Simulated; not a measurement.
# SrSn3Pd: one candidate structure, part 2 of 3

Where does SrSn3Pd go from the start given, cubic perovskite type (Pm-3m, No. 221)?

DFT r2SCAN, scalar-relativistic, plane waves, PAW. Earlier steps stand in the parts before.

**3. Rough relaxation on the coarse mesh**

The input, input.yaml:

```yaml
crystal:
  lattice:
    - [5.0074290886, 0.0, 0.0]
    - [0.0, 5.0074290886, 0.0]
    - [0.0, 0.0, 5.0074290886]
  atoms:
    - { symbol: Sr, position: [0.5, 0.5, 0.5] }
    - { symbol: Sn, position: [0.0, 0.5, 0.5] }
    - { symbol: Sn, position: [0.5, 0.0, 0.5] }
    - { symbol: Sn, position: [0.5, 0.5, 0.0] }
    - { symbol: Pd, position: [0.0, 0.0, 0.0] }
basis:
  ecutwfc: 500
kpoints:
  mp_grid: { grid: [4, 4, 4] }
hamiltonian:
  xc: r2scan
scf:
  occupations: { method: gaussian, width: 0.1 }
  lower_state_search: "off"
output:
  forces: true
  stress: true
  eigenvalues: true
relax:
  adjacent_minimum: "off"
  f_tol: 0.04
  max_steps: 70
  cell: { stress_tol: 0.4 }
```

Command:

```bash
$ dft run input.yaml --threads 1 --pin off --max-ram 2560MiB --backend cpu --events-out ev --progress --plain --runs-dir out
```

Output:

```text
Warning: RAYON_NUM_THREADS=1 ignored (pool sized by the plan → 1); use --threads N
Engine: dft, aarch64-unknown-linux-gnu
Pseudopotentials: kind: paw
Pseudopotential: Sr, paw, valence charge 10, recommended cutoff 500 eV (meta_gga), Sr.paw
Pseudopotential: Sn, paw, valence charge 14, recommended cutoff 500 eV (meta_gga), Sn.paw
Pseudopotential: Pd, paw, valence charge 18, recommended cutoff 500 eV (meta_gga), Pd.paw
Functional definition: r2SCAN
  parameter k0 = 0.174
  parameter k1 = 0.065
  parameter a1 = 4.9479
  exchange = r2scan_x(k0 = k0, k1 = k1, a1 = a1)
  correlation = r2scan_c
Crystal: 5 atoms, lattice volume = 125.558 Å³
Basis set: ecut = 500 eV, 3191 PW (Γ), exchange–correlation on 160×160×160 points (64 copies of the dense FFT grid, shifted against one another)
Bands: 42, of which v1, the nominal top of the filled ones, is band 35 counted from 1 (34 counted from 0)
Symmetry: 48 space group operations
Space group: Pm-3m (ITA 221), of the structure as read, at distance tolerance 5.0e-5 Å
k-points: 10 of 64
Non-local potential: Sr, projectors of the file, l = 0: 3, l = 1: 2, l = 2: 2
Non-local potential: Sn, projectors of the file, l = 0: 2, l = 1: 2, l = 2: 2, l = 3: 2
Non-local potential: Pd, projectors of the file, l = 0: 2, l = 1: 2, l = 2: 2, l = 3: 1
PAW form: soft (Blöchl's): semilocal exchange-correlation on the pseudo side does not see the compensation charge
PAW frozen core: Sr, regenerated for the run's functional (the file was generated under x = pbe(κ = 0.804, μ = 0.2195149727645171), c = pbe(β = 0.06672455060314922))
PAW frozen core: Sn, regenerated for the run's functional (the file was generated under x = pbe(κ = 0.804, μ = 0.2195149727645171), c = pbe(β = 0.06672455060314922))
PAW frozen core: Pd, regenerated for the run's functional (the file was generated under x = pbe(κ = 0.804, μ = 0.2195149727645171), c = pbe(β = 0.06672455060314922))
PAW one-centre angular grid: Sr, 302 points (default); XC on 160 Gauss nodes
PAW one-centre angular grid: Sn, 590 points (default); XC on 249 of its mesh's 2787 points in the sphere
PAW one-centre angular grid: Pd, 590 points (default); XC on 160 Gauss nodes
Initial density: superposition of atomic densities (neutral atoms: chi_scale 0, normalization atom), corrected by the library's trained network
Initial wavefunctions: pseudopotential atomic-orbital guess
Functional: x = r2scan, c = r2scan; τ floored in thin density (d = 2e-4 eV/Å³)
SCF iter   1: F=-28645.931287 eV  HF=-28646.186809 eV  |F-HF|=2.56e-1  |Δ(HF+E_count)|=         —  Δρ=1.54e-2  dr2=5.18e-1  dr2_τ=7.67e-2  ethr=1.77e-3  ⟨swp⟩=10.9  Hψ=2327  notcnv=0
preconditioner: auto → Resta (q_TF=auto, 2.475 Å⁻¹)  ε∞=3.3  [insulator: Δε(μ)=0.205 eV  Ē_g=16.886 eV  σ=0.100 eV  W_gap=0.73  n_scr=26 (ndim 8)  ℏωp=25.7 eV  f_vac=0.000  D(μ)=1.98/eV (n_scr^D=6)  ε∞_Penn≈3.3]
SCF iter   2: F=-28645.967392 eV  HF=-28646.388014 eV  |F-HF|=4.21e-1  |Δ(HF+E_count)|=   2.01e-1  Δρ=1.67e-2  dr2=4.65e-1  dr2_τ=4.59e-2  ethr=7.40e-4  ⟨swp⟩=2.9  Hψ=693  notcnv=0  defer=13
SCF iter   3: F=-28646.327685 eV  HF=-28646.338027 eV  |F-HF|=1.03e-2  |Δ(HF+E_count)|=   5.00e-2  Δρ=4.21e-3  dr2=1.88e-2  dr2_τ=7.80e-4  ethr=6.65e-4  ⟨swp⟩=2.2  Hψ=580  notcnv=0  defer=13
SCF iter   4: F=-28646.330353 eV  HF=-28646.338611 eV  |F-HF|=8.26e-3  |Δ(HF+E_count)|=   5.84e-4  Δρ=1.73e-3  dr2=9.17e-3  dr2_τ=3.34e-4  ethr=2.69e-5  ⟨swp⟩=2.0  Hψ=635  notcnv=0  defer=11
SCF iter   5: F=-28646.335858 eV  HF=-28646.337761 eV  |F-HF|=1.90e-3  |Δ(HF+E_count)|=   8.50e-4  Δρ=8.39e-4  dr2=2.16e-3  dr2_τ=1.11e-5  ethr=1.31e-5  ⟨swp⟩=1.0  Hψ=449  notcnv=0  defer=11
SCF iter   6: F=-28646.337391 eV  HF=-28646.337526 eV  |F-HF|=1.36e-4  |Δ(HF+E_count)|=   2.35e-4  Δρ=2.16e-4  dr2=1.59e-4  dr2_τ=8.21e-7  ethr=3.09e-6  ⟨swp⟩=1.2  Hψ=452  notcnv=0  defer=11
SCF iter   7: F=-28646.337500 eV  HF=-28646.337507 eV  |F-HF|=7.86e-6  |Δ(HF+E_count)|=   1.89e-5  Δρ=5.28e-5  dr2=1.04e-5  dr2_τ=9.96e-8  ethr=2.27e-7  ⟨swp⟩=1.7  Hψ=475  notcnv=0  defer=11
SCF iter   8: F=-28646.337504 eV  HF=-28646.337504 eV  |F-HF|=2.03e-8  |Δ(HF+E_count)|=   2.95e-6  Δρ=6.96e-6  dr2=1.10e-7  dr2_τ=2.34e-9  ethr=1.48e-8  ⟨swp⟩=2.0  Hψ=496  notcnv=0  defer=11
SCF iter   9: F=-28646.337504 eV  HF=-28646.337504 eV  |F-HF|=3.64e-8  |Δ(HF+E_count)|=   5.64e-8  Δρ=3.89e-6  dr2=4.85e-8  dr2_τ=1.46e-9  ethr=1.43e-10  ⟨swp⟩=11.6  Hψ=2059  notcnv=0
SCF 1 converged in 9 iterations: F = -28646.337504 eV  dr2 = 4.85e-8
relax step   1: F+E_penalty+E_count = -28646.33750445 eV  Δ(F+E_penalty+E_count) = +0.000e0 eV  max|allowed force component| = 4.544e-29 eV/Å  Δτ_max = 0.0000 Å  P = +22.137 GPa  Ω = 125.558 Å³  (9 SCF iters, dr2 threshold 1.00e-7 eV, accepted)
Crystal: 5 atoms, lattice volume = 144.831 Å³
Basis set: ecut = 500 eV, 3743 PW (Γ), exchange–correlation on 160×160×160 points (64 copies of the dense FFT grid, shifted against one another)
Initial density: handed on by an earlier stage of this run
Initial wavefunctions: those handed on with the density
SCF iter   1: F=-28646.079972 eV  HF=-28647.301367 eV  |F-HF|=1.22e0  |Δ(HF+E_count)|=         —  Δρ=2.68e-2  dr2=2.79e0  dr2_τ=6.10e-1  ethr=3.10e-3  ⟨swp⟩=8.6  Hψ=1980  notcnv=0
preconditioner: auto → Resta (q_TF=auto, 2.417 Å⁻¹)  ε∞=3.1  [insulator: Δε(μ)=0.129 eV  Ē_g=16.521 eV  σ=0.100 eV  W_gap=0.62  n_scr=32 (ndim 8)  ℏωp=23.9 eV  f_vac=0.006  D(μ)=3.69/eV (n_scr^D=26)  ε∞_Penn≈3.1]
SCF iter   2: F=-28643.581599 eV  HF=-28648.647512 eV  |F-HF|=5.07e0  |Δ(HF+E_count)|=    1.35e0  Δρ=4.73e-2  dr2=5.48e0  dr2_τ=3.95e-1  ethr=3.10e-3  ⟨swp⟩=3.0  Hψ=970  notcnv=0  defer=12
preconditioner: auto → Kerker (q_TF=auto, 2.417 Å⁻¹)  [metal: Δε(μ)=0.078 eV  Ē_g=16.393 eV  σ=0.100 eV  W_gap=0.42  n_scr=32 (ndim 8)  ℏωp=23.9 eV  f_vac=0.005  D(μ)=5.01/eV (n_scr^D=32)]
SCF iter   3: F=-28648.181643 eV  HF=-28648.286268 eV  |F-HF|=1.05e-1  |Δ(HF+E_count)|=   3.61e-1  Δρ=9.12e-3  dr2=1.52e-1  dr2_τ=6.36e-3  ethr=3.10e-3  ⟨swp⟩=2.3  Hψ=648  notcnv=0  defer=11
SCF iter   4: F=-28646.846286 eV  HF=-28648.381430 eV  |F-HF|=1.54e0  |Δ(HF+E_count)|=   9.52e-2  Δρ=2.25e-2  dr2=1.65e0  dr2_τ=5.98e-2  ethr=2.17e-4  ⟨swp⟩=3.0  Hψ=676  notcnv=0  defer=11
SCF iter   5: F=-28648.181876 eV  HF=-28648.261657 eV  |F-HF|=7.98e-2  |Δ(HF+E_count)|=   1.20e-1  Δρ=4.94e-3  dr2=8.71e-2  dr2_τ=2.49e-3  ethr=2.17e-4  ⟨swp⟩=2.2  Hψ=638  notcnv=0  defer=11
SCF iter   6: F=-28648.230207 eV  HF=-28648.256058 eV  |F-HF|=2.59e-2  |Δ(HF+E_count)|=   5.60e-3  Δρ=2.63e-3  dr2=2.81e-2  dr2_τ=6.75e-4  ethr=1.24e-4  ⟨swp⟩=1.0  Hψ=474  notcnv=0  defer=11
SCF iter   7: F=-28648.246922 eV  HF=-28648.253936 eV  |F-HF|=7.01e-3  |Δ(HF+E_count)|=   2.12e-3  Δρ=1.38e-3  dr2=7.63e-3  dr2_τ=1.91e-4  ethr=4.01e-5  ⟨swp⟩=1.0  Hψ=449  notcnv=0  defer=11
SCF iter   8: F=-28648.252248 eV  HF=-28648.253243 eV  |F-HF|=9.95e-4  |Δ(HF+E_count)|=   6.93e-4  Δρ=5.08e-4  dr2=1.08e-3  dr2_τ=2.79e-5  ethr=1.09e-5  ⟨swp⟩=1.0  Hψ=449  notcnv=0  defer=11
SCF iter   9: F=-28648.252798 eV  HF=-28648.253169 eV  |F-HF|=3.71e-4  |Δ(HF+E_count)|=   7.36e-5  Δρ=3.09e-4  dr2=4.01e-4  dr2_τ=1.01e-5  ethr=1.54e-6  ⟨swp⟩=1.0  Hψ=449  notcnv=0  defer=11
SCF iter  10: F=-28648.253123 eV  HF=-28648.253128 eV  |F-HF|=5.34e-6  |Δ(HF+E_count)|=   4.09e-5  Δρ=3.99e-5  dr2=5.94e-6  dr2_τ=1.57e-7  ethr=5.72e-7  ⟨swp⟩=1.4  Hψ=419  notcnv=0  defer=11
SCF iter  11: F=-28648.253128 eV  HF=-28648.253128 eV  |F-HF|=8.89e-9  |Δ(HF+E_count)|=   2.89e-7  Δρ=4.43e-6  dr2=3.92e-8  dr2_τ=9.94e-10  ethr=7.14e-10  ⟨swp⟩=10.7  Hψ=2222  notcnv=0
SCF 2 converged in 11 iterations: F = -28648.253128 eV  dr2 = 3.92e-8
relax step   2: F+E_penalty+E_count = -28648.25312769 eV  Δ(F+E_penalty+E_count) = -1.916e0 eV  max|allowed force component| = 4.418e-29 eV/Å  Δτ_max = 0.0000 Å  P = +11.142 GPa  Ω = 144.831 Å³  energy of the carried Pulay correction = -4.840e-3 eV  (11 SCF iters, dr2 threshold 5.00e-7 eV, accepted)
Crystal: 5 atoms, lattice volume = 165.981 Å³
Basis set: ecut = 500 eV, 4169 PW (Γ), exchange–correlation on 160×160×160 points (64 copies of the dense FFT grid, shifted against one another)
SCF iter   1: F=-28647.345638 eV  HF=-28648.366822 eV  |F-HF|=1.02e0  |Δ(HF+E_count)|=         —  Δρ=2.31e-2  dr2=2.44e0  dr2_τ=5.23e-1  ethr=3.10e-3  ⟨swp⟩=8.2  Hψ=1948  notcnv=0
preconditioner: auto → LDOS  [metal: Δε(μ)=0.071 eV  Ē_g=5.007 eV  σ=0.100 eV  W_gap=0.37  n_scr=32 (ndim 8)  ℏωp=14.1 eV  f_vac=0.013  D(μ)=7.24/eV (n_scr^D=80)  β→1.0]
SCF iter   2: F=-28649.204313 eV  HF=-28649.330891 eV  |F-HF|=1.27e-1  |Δ(HF+E_count)|=   9.64e-1  Δρ=1.11e-2  dr2=2.22e-1  dr2_τ=6.48e-2  ethr=3.10e-3  ⟨swp⟩=2.1  Hψ=667  notcnv=0  defer=15
preconditioner: auto → Resta (q_TF=auto, 2.363 Å⁻¹)  ε∞=2.9  [insulator: Δε(μ)=0.190 eV  Ē_g=15.992 eV  σ=0.100 eV  W_gap=0.80  n_scr=32 (ndim 8)  ℏωp=22.3 eV  f_vac=0.006  D(μ)=2.41/eV (n_scr^D=18)  ε∞_Penn≈2.9  β→0.5]
SCF iter   3: F=-28649.292940 eV  HF=-28649.300860 eV  |F-HF|=7.92e-3  |Δ(HF+E_count)|=   3.00e-2  Δρ=2.44e-3  dr2=2.11e-2  dr2_τ=3.40e-3  ethr=3.17e-4  ⟨swp⟩=2.7  Hψ=954  notcnv=0  defer=14
SCF iter   4: F=-28649.305927 eV  HF=-28649.305712 eV  |F-HF|=2.15e-4  |Δ(HF+E_count)|=   4.85e-3  Δρ=1.12e-3  dr2=1.67e-3  dr2_τ=2.45e-4  ethr=3.02e-5  ⟨swp⟩=1.8  Hψ=473  notcnv=0  defer=14
SCF iter   5: F=-28649.306331 eV  HF=-28649.306438 eV  |F-HF|=1.07e-4  |Δ(HF+E_count)|=   7.25e-4  Δρ=3.36e-4  dr2=3.33e-4  dr2_τ=9.46e-6  ethr=2.39e-6  ⟨swp⟩=2.0  Hψ=588  notcnv=0  defer=14
SCF iter   6: F=-28649.306480 eV  HF=-28649.306478 eV  |F-HF|=1.87e-6  |Δ(HF+E_count)|=   4.05e-5  Δρ=6.67e-5  dr2=1.09e-5  dr2_τ=2.89e-7  ethr=4.75e-7  ⟨swp⟩=2.4  Hψ=630  notcnv=0  defer=14
SCF iter   7: F=-28649.306484 eV  HF=-28649.306484 eV  |F-HF|=3.16e-7  |Δ(HF+E_count)|=   5.27e-6  Δρ=1.74e-5  dr2=6.40e-7  dr2_τ=1.72e-8  ethr=1.55e-8  ⟨swp⟩=2.4  Hψ=769  notcnv=0  defer=14
SCF iter   8: F=-28649.306484 eV  HF=-28649.306484 eV  |F-HF|=7.14e-9  |Δ(HF+E_count)|=   5.00e-7  Δρ=3.37e-6  dr2=1.79e-8  dr2_τ=9.68e-10  ethr=7.14e-10  ⟨swp⟩=11.3  Hψ=2033  notcnv=0
SCF 3 converged in 8 iterations: F = -28649.306484 eV  dr2 = 1.79e-8
relax step   3: F+E_penalty+E_count = -28649.30648415 eV  Δ(F+E_penalty+E_count) = -1.053e0 eV  max|allowed force component| = 2.480e-29 eV/Å  Δτ_max = 0.0000 Å  P = +5.344 GPa  Ω = 165.981 Å³  energy of the carried Pulay correction = -9.422e-3 eV  (8 SCF iters, dr2 threshold 5.00e-7 eV, accepted)
[... 13 lines left out ...]
relax step   4: F+E_penalty+E_count = -28649.76904009 eV  Δ(F+E_penalty+E_count) = -4.626e-1 eV  max|allowed force component| = 1.265e-29 eV/Å  Δτ_max = 0.0000 Å  P = +1.706 GPa  Ω = 188.505 Å³  energy of the carried Pulay correction = -1.364e-2 eV  (8 SCF iters, dr2 threshold 5.00e-7 eV, accepted)
[... 13 lines left out ...]
relax step   5: F+E_penalty+E_count = -28649.85279951 eV  Δ(F+E_penalty+E_count) = -8.376e-2 eV  max|allowed force component| = 9.677e-30 eV/Å  Δτ_max = 0.0000 Å  P = +0.510 GPa  Ω = 201.292 Å³  energy of the carried Pulay correction = -1.578e-2 eV  (8 SCF iters, dr2 threshold 5.00e-7 eV, accepted)
[... 13 lines left out ...]
relax step   6: F+E_penalty+E_count = -28649.86198169 eV  Δ(F+E_penalty+E_count) = -9.182e-3 eV  max|allowed force component| = 1.606e-28 eV/Å  Δτ_max = 0.0000 Å  P = -0.041 GPa  Ω = 208.474 Å³  energy of the carried Pulay correction = -1.691e-2 eV  (8 SCF iters, dr2 threshold 5.00e-7 eV, accepted)
Basis set: ecut = 500 eV, 5257 PW (Γ), exchange–correlation on 180×180×180 points (64 copies of the dense FFT grid, shifted against one another)
Initial wavefunctions: pseudopotential atomic-orbital guess (no wavefunctions were taken with the density)
iter 1 solved again at ethr=1.04e-6 eV; its pass at ethr=3.10e-3 eV (dr2=7.26e-4 eV) is discarded
SCF iter   1: F=-28649.889949 eV  HF=-28649.888553 eV  |F-HF|=1.40e-3  |Δ(HF+E_count)|=         —  Δρ=8.13e-4  dr2=1.84e-4  dr2_τ=8.66e-4  ethr=1.04e-6  ⟨swp⟩=3.1  Hψ=3151  notcnv=0
preconditioner: auto → LDOS  [metal: Δε(μ)=0.087 eV  Ē_g=4.202 eV  σ=0.100 eV  W_gap=0.46  n_scr=32 (ndim 8)  ℏωp=12.6 eV  f_vac=0.027  D(μ)=6.53/eV (n_scr^D=56)  β→1.0]
SCF iter   2: F=-28649.889897 eV  HF=-28649.890038 eV  |F-HF|=1.42e-4  |Δ(HF+E_count)|=   1.49e-3  Δρ=2.65e-4  dr2=1.50e-4  dr2_τ=1.15e-5  ethr=2.63e-7  ⟨swp⟩=2.0  Hψ=814  notcnv=0
SCF iter   3: F=-28649.890011 eV  HF=-28649.890015 eV  |F-HF|=4.20e-6  |Δ(HF+E_count)|=   2.32e-5  Δρ=5.39e-5  dr2=6.54e-6  dr2_τ=1.78e-6  ethr=2.14e-7  ⟨swp⟩=2.0  Hψ=799  notcnv=0
SCF iter   4: F=-28649.889964 eV  HF=-28649.889966 eV  |F-HF|=2.31e-6  |Δ(HF+E_count)|=   4.87e-5  Δρ=2.95e-5  dr2=2.58e-6  dr2_τ=3.22e-8  ethr=9.34e-9  ⟨swp⟩=2.0  Hψ=773  notcnv=0
SCF iter   5: F=-28649.889966 eV  HF=-28649.889966 eV  |F-HF|=7.05e-7  |Δ(HF+E_count)|=   1.66e-7  Δρ=1.65e-5  dr2=7.92e-7  dr2_τ=1.46e-8  ethr=3.68e-9  ⟨swp⟩=1.0  Hψ=420  notcnv=0
SCF iter   6: F=-28649.889966 eV  HF=-28649.889966 eV  |F-HF|=4.20e-8  |Δ(HF+E_count)|=   6.66e-8  Δρ=4.02e-6  dr2=4.99e-8  dr2_τ=6.68e-10  ethr=1.13e-9  ⟨swp⟩=2.0  Hψ=446  notcnv=0
SCF iter   7: F=-28649.889966 eV  HF=-28649.889966 eV  |F-HF|=1.31e-10  |Δ(HF+E_count)|=  9.90e-10  Δρ=3.94e-7  dr2=2.56e-10  dr2_τ=9.09e-11  ethr=4.57e-12  ⟨swp⟩=5.2  Hψ=1930  notcnv=0
SCF 7 converged in 7 iterations: F = -28649.889966 eV  dr2 = 2.56e-10
relax step   7: F+E_penalty+E_count = -28649.88996625 eV  Δ(F+E_penalty+E_count) = -2.798e-2 eV  max|allowed force component| = 4.675e-29 eV/Å  Δτ_max = 0.0000 Å  P = +0.031 GPa  Ω = 208.474 Å³  stress off target by 3.11e-2 GPa  SCF on the basis re-selected at this cell (its energy is not comparable with the rows above)  (7 SCF iters)
basis re-selected at this cell: Δ(F+E_penalty+E_count) = -2.798e-2 eV, ΔP = +0.072 GPa vs the last step (what re-selecting the basis moved, of the pressure what is left beyond the Pulay correction that the steps carried, after the strain that the cell walked since its last selection, with what the two solves' SCF thresholds leave and, on support functions, any second-order correction that the steps lacked; it is no measure of the basis error at this ecutwfc). The dense FFT grid was sized anew with the basis: this SCF ran on 45×45×45 points, the steps before it on 40×40×40, so part of this shift can come from that change (see relax.cell in the input reference). This SCF's stress stands 3.11e-2 GPa from its target on what of the cell is left free (relax.cell.stress_tol is 4.00e-1 GPa) and its largest allowed force component is 4.68e-29 eV/Å (relax.f_tol is 4.00e-2 eV/Å): within both
SCF converged after 7 iterations
Free energy (F): -28649.889966 eV
Harris-Foulkes:  -28649.889966 eV  (|F-HF|=1.31e-10)
Internal energy: -28649.857300 eV  (E = F + TS)
E sigma→0 (E₀):  -28649.873633 eV
Entropy (-TS):   -0.032666 eV (-6.533 meV/atom)
Fermi energy:    5.086334 eV
--- Per-component energies (eV) ---
  E_band       = -1011.462860
  E_kinetic    = 1318.280569
  E_local      = -7598.228343  (includes V_loc(G=0)·N_el)
  E_nonlocal   = 324.669135
  E_hartree    = 3542.607839
  E_xc         = -1440.903521
  E_vxc        = -714.098552  (∫ρ·V_xc dr)
  E_paw        = -18961.711437  (= ΣΔE_a)
  E_vpaw       = -1474.360242  (= ΣTr[D̂ρ^β])
  E_aug_tail   = 0.000111  (compensation charges beyond the density's cutoff)
  E_vtau       = 47.059188  (kinetic-family band-sum trace: ∫τ·v_τ [+ j·A + Jᵃ·Aᵃ] dr)
  E_ewald      = -5836.179489
  E_core_change = 1.607836  (= ΣΔE_core)
  E_smearing   = -0.032666  (= −TS)
  E_closure    = 0.000000  (closes the sum)
  Σ components = -28649.889966   (vs F -28649.889966, Δ=0.00e0)
--- Forces (eV/Å), atoms counted from 1 ---
  atom   1  Sr     0.00000000     0.00000000    -0.00000000
  atom   2  Sn     0.00000000     0.00000000     0.00000000
  atom   3  Sn     0.00000000    -0.00000000     0.00000000
  atom   4  Sn     0.00000000     0.00000000     0.00000000
  atom   5  Pd    -0.00000000    -0.00000000     0.00000000
  max |Σ_I F_I| component: 1.55e-28 eV/Å
--- Stress (GPa, compression-positive) ---
        0.031149       0.000000      -0.000000
        0.000000       0.031149       0.000000
       -0.000000       0.000000       0.031149
  P = ⅓ Tr σ = 0.0311 GPa (0.311 kbar)
--- Band table (eV; the first three rows and the last of 10) ---
  k-point 0: bands = ["-79.7078", "-44.6914", "-44.6914", "-44.6914", "-30.7037", "-17.1109", "-17.1109", "-17.1021", "-17.0874", "-17.0874", "-17.0874", "-17.0863", "-17.0863", "-17.0793", "-17.0793", "-17.0793", "-17.0732", "-17.0566", "-17.0566", "-17.0566", "-12.3757", "-12.3757", "-12.3757", "-2.9138", "-1.3410", "-1.3410", "4.0414", "4.0414", "4.0414", "4.1971", "4.1971", "4.1971", "4.1979", "4.1979", "6.1194", "6.3638", "6.3638", "6.3638", "7.5701", "7.5701", "7.5701", "8.1857"]
  k-point 1: bands = ["-79.7078", "-44.6914", "-44.6914", "-44.6914", "-30.7029", "-17.1290", "-17.1109", "-17.1047", "-17.0867", "-17.0863", "-17.0847", "-17.0842", "-17.0842", "-17.0799", "-17.0786", "-17.0786", "-17.0749", "-17.0613", "-17.0613", "-17.0566", "-12.3729", "-12.3729", "-12.3536", "-2.7110", "-1.3948", "-1.3216", "3.8465", "3.9518", "3.9518", "4.1141", "4.2010", "4.2170", "4.4327", "4.4327", "5.7451", "5.7719", "5.7719", "6.1799", "7.2898", "7.2898", "7.3326", "8.2089"]
  k-point 2: bands = ["-79.7078", "-44.6914", "-44.6914", "-44.6914", "-30.7022", "-17.1492", "-17.1109", "-17.1050", "-17.0863", "-17.0858", "-17.0820", "-17.0814", "-17.0814", "-17.0808", "-17.0775", "-17.0728", "-17.0728", "-17.0708", "-17.0708", "-17.0566", "-12.3702", "-12.3702", "-12.3318", "-2.4559", "-1.4997", "-1.3017", "3.9135", "3.9135", "4.0264", "4.1844", "4.2050", "4.2240", "4.4020", "4.8669", "4.8669", "5.0381", "5.0381", "6.0394", "7.3513", "7.3513", "8.2332", "8.3022"]
  k-point 9: bands = ["-79.7078", "-44.6914", "-44.6914", "-44.6914", "-30.6992", "-17.1537", "-17.1537", "-17.1537", "-17.0863", "-17.0863", "-17.0863", "-17.0857", "-17.0784", "-17.0784", "-17.0729", "-17.0729", "-17.0729", "-17.0636", "-17.0636", "-17.0636", "-12.3205", "-12.3205", "-12.3205", "-1.3279", "-1.3279", "-1.3279", "2.5591", "3.3113", "3.3113", "3.3113", "4.2338", "4.2338", "4.2561", "4.2561", "4.2561", "4.9208", "4.9208", "5.7494", "8.0921", "8.0921", "8.0921", "10.4395"]
--- Relaxed structure (6 steps of the walk, 6 accepted, 1 SCFs on fresh bases) ---
  F+E_penalty+E_count = -28649.88996625 eV   max|allowed force component| = 4.675e-29 eV/Å   (the final SCF, on the basis selected at the relaxed cell)
  cell:  # Å, volume = 208.4735 Å³
    - [5.929484819901776, 5.64839141502319e-33, -2.567906592516314e-34]
    - [4.621228778016663e-33, 5.929484819901777, 0.0]
    - [-2.567906592516314e-34, 0.0, 5.929484819901777]
  atoms:
    - { symbol: Sr, position: [0.49999999999999994, 0.5, 0.5] }
    - { symbol: Sn, position: [6.410242030000588e-36, 0.5, 0.5] }
    - { symbol: Sn, position: [0.49999999999999994, -1.3020804122285344e-36, 0.5] }
    - { symbol: Sn, position: [0.49999999999999994, 0.5, -2.023232640761216e-36] }
    - { symbol: Pd, position: [3.445505091187018e-35, 3.004800951839289e-37, 3.8060812053822865e-37] }
```

It took 77 s on 1 thread of Arm Neoverse V2, shared host; peak memory 0.87 GiB.

Step by step:

```
step  E - E(step 1) (eV/cell)  largest force component (eV/Å)  pressure (GPa)  volume (Å³)
   1                   0.0000                          0.0000           22.14       125.56
   2                  -1.9156                          0.0000           11.14       144.83
   3                  -2.9690                          0.0000            5.34       165.98
   4                  -3.4315                          0.0000            1.71       188.51
   5                  -3.5153                          0.0000            0.51       201.29
   6                  -3.5245                          0.0000           -0.04       208.47
   7                  -3.5525                          0.0000            0.03       208.47
```

Step 1 is the start. Step 7 repeats the geometry before it on a plane-wave basis chosen anew for that cell, so its energy need not be comparable with the rows above.

|  | before | after | change |
| --- | --- | --- | --- |
| a (Å) | 5.007 | 5.929 | +18.4 % |
| b (Å) | 5.007 | 5.929 | +18.4 % |
| c (Å) | 5.007 | 5.929 | +18.4 % |
| volume (Å³/atom) | 25.11 | 41.69 | +66.0 % |
| shortest distance (Å) | 2.504 | 2.965 | +18.4 % |
| space group (0.01 Å) | Pm-3m | Pm-3m | same |

Forces and stress were held to the start's 48 operations: a distortion of lower symmetry was not tested.

(Part 2 of 3 ends here.)
